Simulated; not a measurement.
# ZnHCl (SMILES [Cl][ZnH]) at 6 levels

Wanted: a comparison of 6 runs (BLYP/STO-3G, PBE/STO-3G, UPBE0/STO-3G, MP2/STO-3G, UMP2/STO-3G, CCSD(T)/STO-3G) of ZnHCl. 

The calculation is run with an electronic-structure code.

93 further runs of the same task are left out: 50 that didn't finish, 43 set aside as unsound or not needed.

## Step 1: The molecule

ZnHCl has 3 atoms, charge 0, and is taken as a singlet. SMILES: `[Cl][ZnH]`. The Zn2–Cl1 distance was set to 2.628 Å, away from the relaxed value.

Bond lengths: Cl1–Zn2 2.628 Å, Zn2–H3 1.520 Å. Angles: Cl1–Zn2–H3 180.0°.

## Step 2: The energy at BLYP/STO-3G (run 1)

Contents of run.yaml:

```yaml
crystal:
  periodic: [false, false, false]
  atoms:
    - {symbol: Cl, position_ang: [2.069261, -0.750713, 1.041593]}
    - {symbol: Zn, position_ang: [-0.168900, 0.036300, -0.087800]}
    - {symbol: H, position_ang: [-1.463600, 0.492300, -0.741100]}
basis:
  gaussian: {orbitals: STO-3G}
hamiltonian: {xc: {name: BLYP}}
accuracy: high
```

Run with:

```
$ dft run run.yaml --threads 1 --pin off --max-ram 2610MiB --events-out events.jsonl --progress --plain --runs-dir runs
```

What it wrote:

```text
Warning: RAYON_NUM_THREADS=1 ignored (pool sized by the plan → 1); use --threads N
Functional definition: BLYP
  name "BLYP"
  parameter beta = 0.0042
  parameter a = 0.04918
  parameter b = 0.132
  parameter c = 0.2533
  parameter d = 0.349
  exchange = b88_x(beta = beta)
  correlation = lyp_c(a = a, b = b, c = c, d = d)
389 factors; integrals over basis functions are off by at most 1.7e-8 eV
mean field evaluation 1: about -59842.6576 eV, gradient 7.2e1 eV
mean field evaluation 2: about -59980.5503 eV, gradient 7.2e1 eV
mean field evaluation 4: about -60222.9582 eV, gradient 5.7e1 eV
mean field evaluation 8: about -60222.9534 eV, gradient 5.7e1 eV
mean field evaluation 16: about -60252.9139 eV, gradient 1.7e0 eV
mean field evaluation 32: about -60252.8998 eV, gradient 4.5e-8 eV
mean field evaluation 64: about -60249.9691 eV, gradient 2.0e1 eV
mean field evaluation 96: about -60246.8283 eV, gradient 4.0e0 eV
mean field evaluation 128: about -60248.5619 eV, gradient 9.6e-1 eV
mean field evaluation 160: about -60252.8998 eV, gradient 1.4e-4 eV
mean field evaluation 192: about -60253.0226 eV, gradient 1.1e0 eV
mean field evaluation 224: about -60221.1828 eV, gradient 8.7e1 eV
mean field evaluation 256: about -60253.0917 eV, gradient 4.0e-1 eV
mean field -60252.89984692 eV, -2214.2532284920 hartree, gradient 4.5e-8 eV, S^2 0.000000; 5 other end points of the search recorded, 0 dependent functions left out
reference -60252.89988397 eV, -2214.2532298535 hartree; 24, 24 occupied and 4, 4 virtual orbitals, 389 factors
Total energy: -60252.89988397 eV, -2214.2532298535 hartree
```

Run time: 26 s. Hardware: 1 thread of Arm Neoverse V1, shared host; peak memory 0.1 GiB.

## Step 3: A single-point energy at PBE/STO-3G (run 2)

Contents of molecule.yaml:

```yaml
crystal:
  periodic: [false, false, false]
  atoms:
    - {symbol: Cl, position_ang: [2.069261, -0.750713, 1.041593]}
    - {symbol: Zn, position_ang: [-0.168900, 0.036300, -0.087800]}
    - {symbol: H, position_ang: [-1.463600, 0.492300, -0.741100]}
basis:
  gaussian: {orbitals: STO-3G}
accuracy: high
hamiltonian: {xc: {name: PBE}}
```

Run with:

```
$ dft run molecule.yaml --threads 1 --pin off --max-ram 2610MiB --events-out events.jsonl --progress --plain --runs-dir runs
```

What it wrote:

```text
Warning: RAYON_NUM_THREADS=1 ignored (pool sized by the plan → 1); use --threads N
Functional definition: PBE
  name "PBE"
  parameter kappa = 0.804
  parameter beta = 0.06672455060314922
  exchange = pbe_x(kappa = kappa, mu = beta*pi^2/3)
  correlation = pbe_c(beta = beta)
389 factors; integrals over basis functions are off by at most 1.7e-8 eV
mean field evaluation 1: about -59830.5699 eV, gradient 7.3e1 eV
mean field evaluation 2: about -59969.4759 eV, gradient 7.2e1 eV
mean field evaluation 4: about -60211.9350 eV, gradient 5.6e1 eV
mean field evaluation 8: about -60211.9305 eV, gradient 5.6e1 eV
mean field evaluation 16: about -60241.0666 eV, gradient 1.7e0 eV
mean field evaluation 32: about -60241.0625 eV, gradient 5.2e-8 eV
mean field evaluation 64: about -60241.2896 eV, gradient 1.4e0 eV
mean field evaluation 96: about -60241.0625 eV, gradient 2.0e-4 eV
mean field evaluation 128: about -60236.6183 eV, gradient 4.4e0 eV
mean field evaluation 160: about -60241.2953 eV, gradient 5.6e-1 eV
mean field evaluation 192: about -60227.6246 eV, gradient 3.5e1 eV
mean field evaluation 224: about -60241.2607 eV, gradient 3.4e0 eV
mean field evaluation 256: about -60232.1297 eV, gradient 2.4e1 eV
mean field -60241.06248290 eV, -2213.8182133877 hartree, gradient 5.2e-8 eV, S^2 0.000000; 5 other end points of the search recorded, 0 dependent functions left out
reference -60241.06248468 eV, -2213.8182134533 hartree; 24, 24 occupied and 4, 4 virtual orbitals, 389 factors
Total energy: -60241.06248468 eV, -2213.8182134533 hartree
```

Run time: 28 s. Hardware: 1 thread of Arm Neoverse V1, shared host; peak memory 0.1 GiB.

Runs 3 to 5 aren't shown in full; the table further down has their settings and results.

## Step 4: The energy at CCSD(T)/STO-3G (run 6)

Contents of job.yaml:

```yaml
crystal:
  periodic: [false, false, false]
  atoms:
    - {symbol: Cl, position_ang: [2.069261, -0.750713, 1.041593]}
    - {symbol: Zn, position_ang: [-0.168900, 0.036300, -0.087800]}
    - {symbol: H, position_ang: [-1.463600, 0.492300, -0.741100]}
basis:
  gaussian:
    orbitals: STO-3G
correlation:
  method: ccsd_t
  frozen_orbitals: {Cl: 5, H: 0, Zn: 5}
accuracy: high
scf:
  omitted_lower_state_checks: [cluster_reference, increment]
```

Run with:

```
$ dft run job.yaml --threads 1 --pin off --max-ram 2610MiB --events-out events.jsonl --progress --plain --runs-dir runs
```

What it wrote:

```text
Warning: RAYON_NUM_THREADS=1 ignored (pool sized by the plan → 1); use --threads N
[... 15 lines left out ...]
10 core orbitals not correlated: weight in the atoms' cores, before any rotation towards them, 1.000 or more for the frozen orbitals, at most 0.000 for the correlated occupied ones
[... 206 lines left out ...]
Total energy: -60205.94118504 eV, -2212.5275294974 hartree
Checks for a lower state left out: cluster_reference, increment
```

Run time: 1.2 s. Hardware: 1 thread of Arm Neoverse V1, shared host.

## Step 5: The series

| run | level | frozen core orbitals | energy (Eh) | wall time |
| --- | --- | --- | --- | --- |
| 1 | BLYP/STO-3G | – | -2214.253230 | 26 s |
| 2 | PBE/STO-3G | – | -2213.818213 | 28 s |
| 3 | UPBE0/STO-3G | – | -2214.047716 | 92 s |
| 4 | MP2/STO-3G | 10 | -2212.462654 | 0.95 s |
| 5 | UMP2/STO-3G | 10 | -2212.586474 | 16 s |
| 6 | CCSD(T)/STO-3G | 10 | -2212.527529 | 1.2 s |

## Step 6: Results

| quantity | value |
| --- | --- |
| run 6: total energy | -2212.52753 Eh |
| run 6: correlation energy (10 core orbitals frozen) | -154.1 mEh |
| run 6: (T) correction | -11.64 mEh |
| run 6: T1 diagnostic | 0.031 |

Totals of different functionals can't be ranked against each other. In run 6 the T1 diagnostic is large, so a single reference may not serve. In runs 4, 6 the log says that unrestricted orbitals would lower the reference, so the values rest on an unstable closed-shell determinant (other closed-shell runs at this shape may share the fault). In runs 1, 2, 3, 4, 5, 6 the basis is minimal, so the values are rough. Spin contamination of the reference: run 5 ⟨S²⟩ = 1.95, run 3 ⟨S²⟩ = 1.53. Where it is this large, the reference is a mixture of spin states, and values that rest on it are in doubt. All runs together took 2.8 min, the longest 92 s.
